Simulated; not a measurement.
# ZnPS4: from the start to rest

Computed, not measured: unnamed code, DFT, r2SCAN, no spin polarisation, plane waves, PAW.

**1. Geometry**

The structure is orthorhombic, space group P222 (No. 16). Conventional cell: a = 5.672 Å, b = 5.732 Å, c = 9.150 Å, α = 90.00°, β = 90.00°, γ = 90.00°. Zn (site symmetry 222) is surrounded by 4 S at 2.14 Å. S (site symmetry 1) has 1 P at 2.12 Å and 1 Zn at 2.19 Å as nearest neighbours. Around Zn (site symmetry 222) lie 4 S at 2.19 Å. Around S (site symmetry 1) lie 1 Zn at 2.14 Å and 1 P at 2.21 Å. P (site symmetry 222) is surrounded by 4 S at 2.12 Å. Around P (site symmetry 222) lie 4 S at 2.21 Å.

In its conventional cell, by symmetry (the run takes the cell typed in the input):

```cif
data_structure
_symmetry_space_group_name_H-M 'P222'
_symmetry_Int_Tables_number 16
_cell_length_a 5.6717
_cell_length_b 5.7323
_cell_length_c 9.1495
_cell_angle_alpha 90.000
_cell_angle_beta 90.000
_cell_angle_gamma 90.000
_cell_volume 297.47
loop_
_atom_site_label
_atom_site_type_symbol
_atom_site_symmetry_multiplicity
_atom_site_Wyckoff_symbol
_atom_site_fract_x
_atom_site_fract_y
_atom_site_fract_z
_atom_site_occupancy
Zn1 Zn 1 f 0.50000 0.00000 0.50000 1
S1 S 4 u 0.20000 0.26000 0.12500 1
Zn2 Zn 1 a 0.00000 0.00000 0.00000 1
S2 S 4 u 0.74000 0.80000 0.63000 1
P1 P 1 c 0.00000 0.50000 0.00000 1
P2 P 1 d 0.00000 0.00000 0.50000 1
```

The first density is read from a saved solution for the starting cell.

**2. Relaxing**

input.yaml

```yaml
crystal:
  lattice:
    - [5.671685, 0.0, 0.0]
    - [0.0, 5.732345, 0.0]
    - [0.0, 0.0, 9.14951]
  atoms:
    - { symbol: Zn, position: [0.5, 0.0, 0.5] }
    - { symbol: S, position: [0.2, 0.26, 0.125] }
    - { symbol: S, position: [0.8, 0.74, 0.125] }
    - { symbol: S, position: [0.2, 0.74, 0.875] }
    - { symbol: S, position: [0.8, 0.26, 0.875] }
    - { symbol: Zn, position: [0.0, 0.0, 0.0] }
    - { symbol: S, position: [0.74, 0.8, 0.63] }
    - { symbol: S, position: [0.26, 0.2, 0.63] }
    - { symbol: S, position: [0.74, 0.2, 0.37] }
    - { symbol: S, position: [0.26, 0.8, 0.37] }
    - { symbol: P, position: [0.0, 0.5, 0.0] }
    - { symbol: P, position: [0.0, 0.0, 0.5] }
  symmetry: { tolerance: 0.0003 }
kpoints:
  mp_grid: { grid: [5, 5, 3], shift: [0, 0, 0] }
magnetization:
  spin_polarized: false
scf:
  occupations: { method: fermi_dirac, width: 0.1359 }
  lower_state_search: "off"
hamiltonian:
  pseudopotentials: { kind: paw }
  xc: r2scan
basis:
  ecutwfc: 500
  fft_grid_basis: typed
relax:
  max_steps: 80
  cell: { p_target: 0.0 }
  f_tol: 0.03
output:
  forces: true
  stress: true
  eigenvalues: true
  bader: false
  populations: true
  elf: true
  write_potential: true
  volumetric_format: npy
  dos:
    e_range: [-12, 8]
    de: 0.05
    projected: { site_lists: { P: [P], S: [S], Zn: [Zn] } }
  write_density: true
checkpoint:
  read: saved_state
```

Command:

```bash
$ dft run input.yaml --threads 2 --pin off --max-ram 3584MiB --backend cpu --events-out ev --progress --plain --runs-dir out
```

**Question.** How long does this run take on 2 threads of Arm Neoverse V1, shared host, and how much memory does it need?

About 7.8 min, with a peak of 1.3 GiB.
